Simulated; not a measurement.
# Sc2Pt: a trial structure relaxed

Aim: relax a trial structure of Sc2Pt and see where it ends.

Computed with an electronic-structure code (DFT PBE, scalar-relativistic, plane waves, PAW, unless a step's input says otherwise).

**1. The starting structure**

Symmetry: P4/mmm, No. 123, tetragonal system. Conventional cell: a = 4.025 Å, b = 4.025 Å, c = 3.522 Å, α = 90.00°, β = 90.00°, γ = 90.00°. Sc (site symmetry mmm) is surrounded by 4 Pt at 2.67 Å and 4 Sc at 2.85 Å. Around Pt (site symmetry 4/mmm) lie 8 Sc at 2.67 Å.

Coordinates:

```cif
data_structure
_symmetry_space_group_name_H-M 'P4/mmm'
_symmetry_Int_Tables_number 123
_cell_length_a 4.0246
_cell_length_b 4.0246
_cell_length_c 3.5218
_cell_angle_alpha 90.000
_cell_angle_beta 90.000
_cell_angle_gamma 90.000
_cell_volume 57.05
loop_
_atom_site_label
_atom_site_type_symbol
_atom_site_symmetry_multiplicity
_atom_site_Wyckoff_symbol
_atom_site_fract_x
_atom_site_fract_y
_atom_site_fract_z
_atom_site_occupancy
Sc1 Sc 2 f 0.50000 0.00000 0.00000 1
Pt1 Pt 1 d 0.50000 0.50000 0.50000 1
```

A structure generator made this guess: random cell by space group and Wyckoff sites (P4/mmm, No. 123). Lengths come from tabulated atomic sizes and are only a guess.

**2. Probe: one point on a coarse mesh**

input.yaml

```yaml
crystal:
  lattice:
    - [4.0246346, 0.0, 0.0]
    - [0.0, 4.0246346, 0.0]
    - [0.0, 0.0, 3.52180946]
  atoms:
    - { symbol: Sc, position: [0.5, 0.0, 0.0] }
    - { symbol: Sc, position: [0.0, 0.5, 0.0] }
    - { symbol: Pt, position: [0.5, 0.5, 0.5] }
basis:
  ecutwfc: 420
kpoints:
  mp_grid: { grid: [4, 4, 6] }
hamiltonian:
  xc: pbe
scf:
  occupations: { method: gaussian, width: 0.1 }
  lower_state_search: "off"
output:
  forces: true
  stress: true
  eigenvalues: true
```

Launch:

```
dft run input.yaml --threads 1 --pin off --max-ram 2560MiB --backend cpu --events-out ev --progress --plain --runs-dir out
```

Standard output, cut to the lines that bear on the results:

```text
Warning: RAYON_NUM_THREADS=1 ignored (pool sized by the plan → 1); use --threads N
[...]
Pseudopotentials: kind: paw
Pseudopotential: Sc, paw, valence charge 11, recommended cutoff 420 eV (normal), Sc.paw
Pseudopotential: Pt, paw, valence charge 18, recommended cutoff 420 eV (normal), Pt.paw
Functional definition: PBE
[...]
Crystal: 3 atoms, lattice volume = 57.045 Å³
Basis set: ecut = 420 eV, 1091 PW (Γ), exchange–correlation on 54×54×48 points (8 copies of the dense FFT grid, shifted against one another)
Bands: 24, of which v1, the nominal top of the filled ones, is band 20 counted from 1 (19 counted from 0)
Symmetry: 16 space group operations
Space group: P4/mmm (ITA 123), of the structure as read, at distance tolerance 3.8e-5 Å
[...]
SCF converged after 8 iterations
Free energy (F): -16795.645684 eV
[...]
E sigma→0 (E₀):  -16795.636832 eV
Entropy (-TS):   -0.017704 eV (-5.901 meV/atom)
Fermi energy:    14.692488 eV
[...]
--- Forces (eV/Å), atoms counted from 1 ---
  atom   1  Sc    -0.00000000     0.00000000     0.00000000
  atom   2  Sc     0.00000000     0.00000000     0.00000000
  atom   3  Pt     0.00000000     0.00000000     0.00000000
[...]
--- Stress (GPa, compression-positive) ---
       23.319290       0.000000       0.000000
        0.000000      23.319290       0.000000
        0.000000       0.000000      13.450223
  P = ⅓ Tr σ = 20.0296 GPa (200.296 kbar)
--- Band table (eV; the first three rows and the last of 24) ---
[... band rows left out ...]
[...]
```

Run time: 3 s. Hardware: 1 thread of Arm Neoverse V1, shared host; peak memory 0.33 GiB.

From the probe: pressure 20.0 GPa, largest force 0.00 eV/Å, gap on this mesh none (metal). A cheap, loose relaxation comes first.

**3. Rough relaxation on the coarse mesh**

Changes to input.yaml since step 2:

```diff
@@ -22 +22,6 @@
   eigenvalues: true
+relax:
+  adjacent_minimum: "off"
+  f_tol: 0.04
+  max_steps: 70
+  cell: { stress_tol: 0.4 }
```

Launch:

```
dft run input.yaml --threads 1 --pin off --max-ram 2560MiB --backend cpu --events-out ev --progress --plain --runs-dir out
```

Standard output:

```text
Warning: RAYON_NUM_THREADS=1 ignored (pool sized by the plan → 1); use --threads N
Engine: dft, aarch64-unknown-linux-gnu
Pseudopotentials: kind: paw
Pseudopotential: Sc, paw, valence charge 11, recommended cutoff 420 eV (normal), Sc.paw
Pseudopotential: Pt, paw, valence charge 18, recommended cutoff 420 eV (normal), Pt.paw
Functional definition: PBE
  parameter kappa = 0.804
  parameter beta = 0.06672455060314922
  exchange = pbe_x(kappa = kappa, mu = beta*pi^2/3)
  correlation = pbe_c(beta = beta)
Crystal: 3 atoms, lattice volume = 57.045 Å³
Basis set: ecut = 420 eV, 1091 PW (Γ), exchange–correlation on 54×54×48 points (8 copies of the dense FFT grid, shifted against one another)
Bands: 24, of which v1, the nominal top of the filled ones, is band 20 counted from 1 (19 counted from 0)
Symmetry: 16 space group operations
Space group: P4/mmm (ITA 123), of the structure as read, at distance tolerance 3.8e-5 Å
k-points: 24 of 96
Non-local potential: Sc, projectors of the file, l = 0: 3, l = 1: 2, l = 2: 3, l = 3: 1
Non-local potential: Pt, projectors of the file, l = 0: 3, l = 1: 2, l = 2: 2, l = 3: 1
PAW form: soft (Blöchl's): semilocal exchange-correlation on the pseudo side does not see the compensation charge
PAW one-centre angular grid: Sc, 590 points (default); XC on 64 Gauss nodes
PAW one-centre angular grid: Pt, 590 points (default); XC on 64 Gauss nodes
Initial density: superposition of atomic densities (neutral atoms: chi_scale 0, normalization atom), corrected by the library's trained network
Initial wavefunctions: pseudopotential atomic-orbital guess
Functional: x = pbe(κ = 0.804, μ = 0.2195149727645171), c = pbe(β = 0.06672455060314922)
SCF iter   1: F=—  HF=-16795.657004 eV  |F-HF|=—  |Δ(HF+E_count)|=         —  Δρ=8.79e-3  dr2=5.33e-2  ethr=1.77e-3  ⟨swp⟩=3.9  Hψ=1991  notcnv=0
preconditioner: auto → Kerker (q_TF=auto, 2.572 Å⁻¹)  [metal: Δε(μ)=0.050 eV  Ē_g=4.719 eV  σ=0.100 eV  W_gap=0.27  n_scr=18 (ndim 8)  ℏωp=19.7 eV  f_vac=0.000  D(μ)=3.22/eV (n_scr^D=30)]
SCF iter   2: F=—  HF=-16795.648734 eV  |F-HF|=—  |Δ(HF+E_count)|=   8.27e-3  Δρ=4.73e-3  dr2=1.44e-2  ethr=1.33e-4  ⟨swp⟩=1.2  Hψ=772  notcnv=0
SCF iter   3: F=—  HF=-16795.646095 eV  |F-HF|=—  |Δ(HF+E_count)|=   2.64e-3  Δρ=1.79e-3  dr2=3.25e-3  ethr=3.61e-5  ⟨swp⟩=2.5  Hψ=897  notcnv=0
SCF iter   4: F=—  HF=-16795.645674 eV  |F-HF|=—  |Δ(HF+E_count)|=   4.21e-4  Δρ=5.88e-4  dr2=1.77e-4  ethr=8.12e-6  ⟨swp⟩=1.9  Hψ=697  notcnv=0
SCF iter   5: F=—  HF=-16795.645673 eV  |F-HF|=—  |Δ(HF+E_count)|=   7.98e-7  Δρ=1.28e-4  dr2=1.09e-5  ethr=4.42e-7  ⟨swp⟩=1.5  Hψ=607  notcnv=0
SCF iter   6: F=—  HF=-16795.645684 eV  |F-HF|=—  |Δ(HF+E_count)|=   1.09e-5  Δρ=3.55e-5  dr2=1.38e-6  ethr=2.72e-8  ⟨swp⟩=2.0  Hψ=718  notcnv=0
SCF iter   7: F=—  HF=-16795.645684 eV  |F-HF|=—  |Δ(HF+E_count)|=   3.79e-8  Δρ=9.64e-6  dr2=1.01e-7  ethr=2.50e-10  ⟨swp⟩=3.6  Hψ=2118  notcnv=0
SCF iter   8: F=-16795.645684 eV  HF=-16795.645684 eV  |F-HF|=1.18e-9  |Δ(HF+E_count)|=   1.29e-8  Δρ=2.77e-6  dr2=4.92e-9  ethr=2.50e-10  ⟨swp⟩=4.0  Hψ=1830  notcnv=0
the search or the solves at the SCF's close seem to have found levels that the self-consistency loop had missed (the run counts 1). By its estimate they hold under 1e-12 electrons; where the run keeps them, the occupations were computed again with them
SCF 1 converged in 8 iterations: F = -16795.645684 eV  dr2 = 4.92e-9
relax step   1: F+E_penalty+E_count = -16795.64568378 eV  Δ(F+E_penalty+E_count) = +0.000e0 eV  max|allowed force component| = 5.890e-29 eV/Å  Δτ_max = 0.0000 Å  P = +20.030 GPa  Ω = 57.045 Å³  (8 SCF iters, dr2 threshold 1.00e-7 eV, accepted)
Crystal: 3 atoms, lattice volume = 64.170 Å³
Basis set: ecut = 420 eV, 1225 PW (Γ), exchange–correlation on 54×54×48 points (8 copies of the dense FFT grid, shifted against one another)
Initial density: handed on by an earlier stage of this run
Initial wavefunctions: those handed on with the density
iter 1 solved again at ethr=2.17e-3 eV; its pass at ethr=3.10e-3 eV (dr2=8.69e-1 eV) is discarded
SCF iter   1: F=—  HF=-16796.415579 eV  |F-HF|=—  |Δ(HF+E_count)|=         —  Δρ=2.45e-2  dr2=8.80e-1  ethr=2.17e-3  ⟨swp⟩=1.0  Hψ=3140  notcnv=0
preconditioner: auto → Kerker (q_TF=auto, 2.522 Å⁻¹)  [metal: Δε(μ)=0.042 eV  Ē_g=4.560 eV  σ=0.100 eV  W_gap=0.23  n_scr=18 (ndim 8)  ℏωp=18.5 eV  f_vac=0.000  D(μ)=4.30/eV (n_scr^D=46)]
SCF iter   2: F=—  HF=-16796.271005 eV  |F-HF|=—  |Δ(HF+E_count)|=   1.45e-1  Δρ=8.27e-3  dr2=4.54e-2  ethr=2.17e-3  ⟨swp⟩=2.3  Hψ=891  notcnv=0
SCF iter   3: F=—  HF=-16796.264083 eV  |F-HF|=—  |Δ(HF+E_count)|=   6.92e-3  Δρ=4.07e-3  dr2=1.60e-2  ethr=1.14e-4  ⟨swp⟩=1.2  Hψ=765  notcnv=0  defer=1
SCF iter   4: F=—  HF=-16796.260545 eV  |F-HF|=—  |Δ(HF+E_count)|=   3.54e-3  Δρ=1.73e-3  dr2=3.13e-3  ethr=4.00e-5  ⟨swp⟩=1.4  Hψ=586  notcnv=0  defer=1
SCF iter   5: F=—  HF=-16796.259755 eV  |F-HF|=—  |Δ(HF+E_count)|=   7.90e-4  Δρ=3.90e-4  dr2=2.14e-4  ethr=7.82e-6  ⟨swp⟩=2.2  Hψ=790  notcnv=0  defer=1
SCF iter   6: F=—  HF=-16796.259701 eV  |F-HF|=—  |Δ(HF+E_count)|=   5.43e-5  Δρ=7.29e-5  dr2=6.05e-6  ethr=5.34e-7  ⟨swp⟩=2.0  Hψ=748  notcnv=0  defer=1
SCF iter   7: F=—  HF=-16796.259700 eV  |F-HF|=—  |Δ(HF+E_count)|=   2.81e-7  Δρ=2.90e-5  dr2=5.79e-7  ethr=1.51e-8  ⟨swp⟩=2.2  Hψ=940  notcnv=0  defer=1
SCF iter   8: F=-16796.259700 eV  HF=-16796.259700 eV  |F-HF|=6.40e-9  |Δ(HF+E_count)|=   2.91e-8  Δρ=7.27e-6  dr2=4.47e-8  ethr=7.50e-10  ⟨swp⟩=5.9  Hψ=2277  notcnv=0
SCF 2 converged in 8 iterations: F = -16796.259700 eV  dr2 = 4.47e-8
relax step   2: F+E_penalty+E_count = -16796.25970023 eV  Δ(F+E_penalty+E_count) = -6.140e-1 eV  max|allowed force component| = 2.335e-28 eV/Å  Δτ_max = 0.0000 Å  P = +5.498 GPa  Ω = 64.170 Å³  energy of the carried Pulay correction = -1.989e-3 eV  (8 SCF iters, dr2 threshold 3.00e-7 eV, accepted)
Crystal: 3 atoms, lattice volume = 67.302 Å³
Basis set: ecut = 420 eV, 1315 PW (Γ), exchange–correlation on 54×54×48 points (8 copies of the dense FFT grid, shifted against one another)
iter 1 solved again at ethr=5.14e-4 eV; its pass at ethr=3.10e-3 eV (dr2=2.05e-1 eV) is discarded
SCF iter   1: F=—  HF=-16796.668894 eV  |F-HF|=—  |Δ(HF+E_count)|=         —  Δρ=1.32e-2  dr2=2.06e-1  ethr=5.14e-4  ⟨swp⟩=1.0  Hψ=3223  notcnv=0
preconditioner: auto → Kerker (q_TF=auto, 2.502 Å⁻¹)  [metal: Δε(μ)=0.072 eV  Ē_g=4.263 eV  σ=0.100 eV  W_gap=0.39  n_scr=18 (ndim 8)  ℏωp=18.1 eV  f_vac=0.000  D(μ)=2.24/eV (n_scr^D=18)]
SCF iter   2: F=—  HF=-16796.627478 eV  |F-HF|=—  |Δ(HF+E_count)|=   4.14e-2  Δρ=7.34e-3  dr2=6.16e-2  ethr=5.14e-4  ⟨swp⟩=2.1  Hψ=681  notcnv=0
preconditioner: auto → Resta (q_TF=auto, 2.502 Å⁻¹)  ε∞=19.7  [insulator: Δε(μ)=0.126 eV  Ē_g=4.182 eV  σ=0.100 eV  W_gap=0.60  n_scr=18 (ndim 8)  ℏωp=18.1 eV  f_vac=0.000  D(μ)=2.13/eV (n_scr^D=18)  ε∞_Penn≈19.7]
SCF iter   3: F=—  HF=-16796.609682 eV  |F-HF|=—  |Δ(HF+E_count)|=   1.78e-2  Δρ=3.56e-3  dr2=1.66e-2  ethr=1.54e-4  ⟨swp⟩=2.0  Hψ=781  notcnv=0
SCF iter   4: F=—  HF=-16796.606383 eV  |F-HF|=—  |Δ(HF+E_count)|=   3.30e-3  Δρ=8.95e-4  dr2=6.70e-4  ethr=4.16e-5  ⟨swp⟩=2.0  Hψ=813  notcnv=0
SCF iter   5: F=—  HF=-16796.606253 eV  |F-HF|=—  |Δ(HF+E_count)|=   1.30e-4  Δρ=2.19e-4  dr2=3.54e-5  ethr=1.67e-6  ⟨swp⟩=2.0  Hψ=778  notcnv=0
SCF iter   6: F=—  HF=-16796.606019 eV  |F-HF|=—  |Δ(HF+E_count)|=   2.34e-4  Δρ=5.62e-5  dr2=3.11e-6  ethr=8.85e-8  ⟨swp⟩=2.0  Hψ=737  notcnv=0
SCF iter   7: F=-16796.606020 eV  HF=-16796.606020 eV  |F-HF|=5.09e-11  |Δ(HF+E_count)|=   3.59e-7  Δρ=1.72e-5  dr2=2.46e-7  ethr=7.50e-10  ⟨swp⟩=3.8  Hψ=2165  notcnv=0
SCF 3 converged in 7 iterations: F = -16796.606020 eV  dr2 = 2.46e-7
relax step   3: F+E_penalty+E_count = -16796.60601976 eV  Δ(F+E_penalty+E_count) = -3.463e-1 eV  max|allowed force component| = 1.946e-29 eV/Å  Δτ_max = 0.0000 Å  P = +0.392 GPa  Ω = 67.302 Å³  energy of the carried Pulay correction = -2.776e-3 eV  (7 SCF iters, dr2 threshold 3.00e-7 eV, accepted)
[... 11 lines left out ...]
relax step   4: F+E_penalty+E_count = -16796.75301048 eV  Δ(F+E_penalty+E_count) = -1.470e-1 eV  max|allowed force component| = 1.473e-29 eV/Å  Δτ_max = 0.0000 Å  P = +0.233 GPa  Ω = 67.368 Å³  energy of the carried Pulay correction = -2.778e-3 eV  (6 SCF iters, dr2 threshold 3.00e-7 eV, accepted)
[... 11 lines left out ...]
relax step   5: F+E_penalty+E_count = -16796.76392233 eV  Δ(F+E_penalty+E_count) = -1.091e-2 eV  max|allowed force component| = 1.210e-29 eV/Å  Δτ_max = 0.0000 Å  P = +0.224 GPa  Ω = 67.370 Å³  energy of the carried Pulay correction = -2.773e-3 eV  (6 SCF iters, dr2 threshold 3.00e-7 eV, accepted)
[... 12 lines left out ...]
relax step   6: F+E_penalty+E_count = -16796.76409456 eV  Δ(F+E_penalty+E_count) = -1.722e-4 eV  max|allowed force component| = 5.154e-29 eV/Å  Δτ_max = 0.0000 Å  P = +0.070 GPa  Ω = 67.477 Å³  energy of the carried Pulay correction = -2.800e-3 eV  (6 SCF iters, dr2 threshold 3.00e-7 eV, accepted)
[... 11 lines left out ...]
relax step   7: F+E_penalty+E_count = -16796.78033743 eV  Δ(F+E_penalty+E_count) = -1.624e-2 eV  max|allowed force component| = 4.730e-29 eV/Å  Δτ_max = 0.0000 Å  P = +0.556 GPa  Ω = 67.477 Å³  stress off target by 7.83e-1 GPa  SCF on the basis re-selected at this cell (its energy is not comparable with the rows above)  (6 SCF iters)
[... 13 lines left out ...]
relax step   8: F+E_penalty+E_count = -16796.78166731 eV  Δ(F+E_penalty+E_count) = -1.330e-3 eV  max|allowed force component| = 5.259e-29 eV/Å  Δτ_max = 0.0000 Å  P = +0.065 GPa  Ω = 67.862 Å³  energy of the carried Pulay correction = -9.248e-5 eV  (6 SCF iters, dr2 threshold 3.00e-7 eV, accepted)
iter 1 solved again at ethr=4.48e-8 eV; its pass at ethr=3.10e-3 eV (dr2=1.79e-5 eV) is discarded
SCF iter   1: F=—  HF=-16796.781869 eV  |F-HF|=—  |Δ(HF+E_count)|=         —  Δρ=2.88e-5  dr2=3.64e-8  ethr=4.48e-8  ⟨swp⟩=3.3  Hψ=3558  notcnv=0
preconditioner: auto → Kerker (q_TF=auto, 2.498 Å⁻¹)  [metal: Δε(μ)=0.006 eV  Ē_g=4.164 eV  σ=0.100 eV  W_gap=0.03  n_scr=18 (ndim 8)  ℏωp=18.0 eV  f_vac=0.000  D(μ)=5.06/eV (n_scr^D=62)]
SCF iter   2: F=—  HF=-16796.781763 eV  |F-HF|=—  |Δ(HF+E_count)|=   1.06e-4  Δρ=1.45e-5  dr2=9.80e-9  ethr=9.10e-11  ⟨swp⟩=2.0  Hψ=1061  notcnv=0
iter 3 did not close the SCF: its close was put off for the readings that it lacked (scf_convergence_deferred on its scf_iter line)
SCF iter   3: F=-16796.781764 eV  HF=-16796.781764 eV  |F-HF|=3.28e-9  |Δ(HF+E_count)|=   7.22e-7  Δρ=1.33e-6  dr2=8.09e-10  ethr=2.45e-11  ⟨swp⟩=2.8  Hψ=1032  notcnv=0
iter 4 did not close the SCF: its close was put off for the readings that it lacked (scf_convergence_deferred on its scf_iter line)
SCF iter   4: F=-16796.781764 eV  HF=-16796.781764 eV  |F-HF|=1.38e-10  |Δ(HF+E_count)|=   3.29e-9  Δρ=4.07e-7  dr2=2.01e-10  ethr=2.02e-12  ⟨swp⟩=1.9  Hψ=622  notcnv=0
iter 5 did not close the SCF: its close was put off for the readings that it lacked (scf_convergence_deferred on its scf_iter line)
SCF iter   5: F=-16796.781764 eV  HF=-16796.781764 eV  |F-HF|=0.00e0  |Δ(HF+E_count)|=  1.75e-10  Δρ=1.21e-7  dr2=1.34e-11  ethr=1.00e-12  ⟨swp⟩=1.8  Hψ=606  notcnv=0
SCF iter   6: F=-16796.781764 eV  HF=-16796.781764 eV  |F-HF|=0.00e0  |Δ(HF+E_count)|=  3.64e-12  Δρ=3.12e-8  dr2=6.39e-13  ethr=1.00e-12  ⟨swp⟩=1.0  Hψ=1249  notcnv=0
SCF 9 converged in 6 iterations: F = -16796.781764 eV  dr2 = 6.39e-13
relax step   9: F+E_penalty+E_count = -16796.78176366 eV  Δ(F+E_penalty+E_count) = -9.634e-5 eV  max|allowed force component| = 5.180e-29 eV/Å  Δτ_max = 0.0000 Å  P = +0.063 GPa  Ω = 67.862 Å³  stress off target by 1.01e-1 GPa  SCF on the basis re-selected at this cell (its energy is not comparable with the rows above)  (6 SCF iters)
basis re-selected at this cell: Δ(F+E_penalty+E_count) = -9.634e-5 eV, ΔP = -0.001 GPa vs the last step (what re-selecting the basis moved, of the pressure what is left beyond the Pulay correction that the steps carried, after the strain that the cell walked since its last selection, with what the two solves' SCF thresholds leave and, on support functions, any second-order correction that the steps lacked; it is no measure of the basis error at this ecutwfc). This SCF's stress stands 1.01e-1 GPa from its target on what of the cell is left free (relax.cell.stress_tol is 4.00e-1 GPa) and its largest allowed force component is 5.18e-29 eV/Å (relax.f_tol is 4.00e-2 eV/Å): within both
SCF converged after 6 iterations
Free energy (F): -16796.781764 eV
Harris-Foulkes:  -16796.781764 eV  (|F-HF|=0.00e0)
Internal energy: -16796.756467 eV  (E = F + TS)
E sigma→0 (E₀):  -16796.769115 eV
Entropy (-TS):   -0.025297 eV (-8.432 meV/atom)
Fermi energy:    11.938044 eV
--- Per-component energies (eV) ---
  E_band       = -630.136071
  E_kinetic    = 1159.864828
  E_local      = -4330.158479  (includes V_loc(G=0)·N_el)
  E_nonlocal   = 362.824087
  E_hartree    = 1630.554620
  E_xc         = -471.677245
  E_vxc        = -562.700964  (∫ρ·V_xc dr)
  E_paw        = -11364.549675  (= ΣΔE_a)
  E_vpaw       = -521.074959  (= ΣTr[D̂ρ^β])
  E_aug_tail   = 0.000209  (compensation charges beyond the density's cutoff)
  E_ewald      = -3783.614812
  E_smearing   = -0.025297  (= −TS)
  E_closure    = 0.000000  (closes the sum)
  Σ components = -16796.781764   (vs F -16796.781764, Δ=0.00e0)
--- Forces (eV/Å), atoms counted from 1 ---
  atom   1  Sc    -0.00000000     0.00000000    -0.00000000
  atom   2  Sc     0.00000000     0.00000000     0.00000000
  atom   3  Pt    -0.00000000     0.00000000    -0.00000000
  max |Σ_I F_I| component: 1.31e-28 eV/Å
--- Stress (GPa, compression-positive) ---
        0.101003       0.000000      -0.000000
        0.000000       0.101003      -0.000000
       -0.000000      -0.000000      -0.012262
  P = ⅓ Tr σ = 0.0632 GPa (0.632 kbar)
--- Band table (eV; the first three rows and the last of 24) ---
  k-point 0: bands = ["-86.7972", "-41.0117", "-41.0117", "-40.9638", "-37.9897", "-37.9476", "-16.7396", "-16.7396", "-16.4901", "-16.4901", "-16.4447", "-16.4086", "4.9472", "7.0672", "7.5786", "8.0188", "8.5491", "8.5491", "10.6263", "13.0244", "13.0772", "13.1960", "13.3085", "13.3085"]
  k-point 1: bands = ["-86.7969", "-41.0105", "-41.0105", "-40.9764", "-37.9821", "-37.9417", "-16.7339", "-16.7339", "-16.5109", "-16.4868", "-16.4868", "-16.4695", "5.5169", "7.4328", "7.7980", "8.1873", "8.4182", "8.4182", "10.7909", "12.4210", "12.4210", "12.8089", "13.2052", "13.6408"]
  k-point 2: bands = ["-86.7964", "-41.0083", "-41.0083", "-41.0016", "-37.9667", "-37.9298", "-16.7226", "-16.7226", "-16.6412", "-16.5896", "-16.4802", "-16.4802", "6.9995", "8.1752", "8.1752", "8.2318", "8.3213", "8.5855", "11.1512", "11.4935", "11.4935", "12.3095", "12.7920", "13.7896"]
  k-point 23: bands = ["-86.7961", "-41.0106", "-41.0077", "-41.0077", "-37.9444", "-37.9444", "-16.7844", "-16.6648", "-16.6648", "-16.6327", "-16.5596", "-16.3973", "7.1573", "7.1573", "7.7391", "7.9410", "7.9900", "10.8292", "12.3849", "12.4695", "12.8541", "12.8541", "13.4922", "13.4922"]
--- Relaxed structure (7 steps of the walk, 7 accepted, 2 SCFs on fresh bases) ---
  F+E_penalty+E_count = -16796.78176366 eV   max|allowed force component| = 5.180e-29 eV/Å   (the final SCF, on the basis selected at the relaxed cell)
  cell:  # Å, volume = 67.8615 Å³
    - [4.598246808551139, -1.0067709838406119e-33, 0.0]
    - [-2.592435283389576e-33, 4.598246808551139, 0.0]
    - [0.0, 0.0, 3.2095119280402344]
  atoms:
    - { symbol: Sc, position: [0.49999999999999994, -9.710513558259006e-36, 0.0] }
    - { symbol: Sc, position: [2.1207356600846632e-33, 0.49999999999999994, 0.0] }
    - { symbol: Pt, position: [0.49999999999999994, 0.49999999999999994, 0.5] }
```

It took 23 s on 1 thread of Arm Neoverse V1, shared host; peak memory 0.35 GiB.

Relaxation path:

| step | E - E(step 1) (eV/cell) | largest force component (eV/Å) | pressure (GPa) | volume (Å³) |
| --- | --- | --- | --- | --- |
| 1 | 0.0000 | 0.0000 | 20.03 | 57.05 |
| 2 | -0.6140 | 0.0000 | 5.50 | 64.17 |
| 3 | -0.9603 | 0.0000 | 0.39 | 67.30 |
| 4 | -1.1073 | 0.0000 | 0.23 | 67.37 |
| 5 | -1.1182 | 0.0000 | 0.22 | 67.37 |
| 6 | -1.1184 | 0.0000 | 0.07 | 67.48 |
| 7 | -1.1347 | 0.0000 | 0.56 | 67.48 |
| 8 | -1.1360 | 0.0000 | 0.06 | 67.86 |
| 9 | -1.1361 | 0.0000 | 0.06 | 67.86 |

Step 1 is the start. Steps 7, 9 each repeat the geometry before them on a plane-wave basis chosen anew, so the energy can jump there without any move.

|  | before | after | change |
| --- | --- | --- | --- |
| a (Å) | 4.025 | 4.598 | +14.3 % |
| b (Å) | 4.025 | 4.598 | +14.3 % |
| c (Å) | 3.522 | 3.210 | -8.9 % |
| volume (Å³/atom) | 19.02 | 22.62 | +19.0 % |
| shortest distance (Å) | 2.674 | 2.804 | +4.9 % |
| space group (0.01 Å) | P4/mmm | P4/mmm | same |

Forces and stress were held to the start's 16 operations: a distortion of lower symmetry was not tested.

**4. Spin check on a coarse mesh**

input.yaml

```yaml
crystal:
  lattice:
    - [4.5982468086, 0.0, 0.0]
    - [0.0, 4.5982468086, 0.0]
    - [0.0, 0.0, 3.209511928]
  atoms:
    - { symbol: Sc, position: [0.5, 0.0, 0.0], spin: 1.0 }
    - { symbol: Sc, position: [0.0, 0.5, 0.0], spin: 1.0 }
    - { symbol: Pt, position: [0.5, 0.5, 0.5] }
basis:
  ecutwfc: 420
kpoints:
  mp_grid: { grid: [4, 4, 6] }
hamiltonian:
  xc: pbe
scf:
  occupations: { method: gaussian, width: 0.1 }
  lower_state_search: "off"
output:
  forces: true
  stress: true
  eigenvalues: true
  populations: true
magnetization:
  spin_polarized: true
```

Launch:

```
dft run input.yaml --threads 1 --pin off --max-ram 2560MiB --backend cpu --events-out ev --progress --plain --runs-dir out
```

Standard output, cut to the lines that bear on the results:

```text
[...]
SCF converged after 17 iterations
Magnetization: 0.2668 μB (20.1334 up, 19.8666 down)
Absolute magnetization: 0.2812 μB (∫|ρ↑−ρ↓|, with the PAW one-centre terms)
Spin contamination: 0.0068 ħ² per cell (⟨S²⟩ above its minimum at these occupations)
Per-site moments (μB) at R_I (Å): [(0.07535016475423412, 1.156561298226802), (0.07535016475423437, 1.156561298226802), (-0.002169273127913769, 1.156561298226802)]
[...]
        0.132186       0.000000       0.000000
        0.000000       0.132186       0.000000
        0.000000       0.000000      -0.051628
  P = ⅓ Tr σ = 0.0709 GPa (0.709 kbar)
--- Band table (eV; the first three rows and the last of 48) ---
[... band rows left out ...]
[...]
--- Löwdin populations: 3 sites ---
  site symbol       q [e]    m [muB]
     0     Sc     10.7831     0.1294
     1     Sc     10.7831     0.1294
     2     Pt     18.0995    -0.0088
  spilling = 0.008355 (of n_electrons = 40.000000)
```

Run time: 11 s. Hardware: 1 thread of Arm Neoverse V1, shared host; peak memory 0.37 GiB.

By site:

```tsv
atom	moment in the atom's sphere (μB)	Löwdin electrons
Sc1	0.08	10.78
Sc2	0.08	10.78
Pt3	0.00	18.10
```

The Löwdin counts miss 0.33 of the 40 electrons, which the atomic orbitals do not span, so they are no charges.

The same cell is solved with trial moments on Sc. The largest site moment that stays is 0.08 μB and the cell's total 0.27 μB. The workflow keeps spin only above 0.25 μB on a site, so the next run goes without spin.

[end of part 1 of 3]
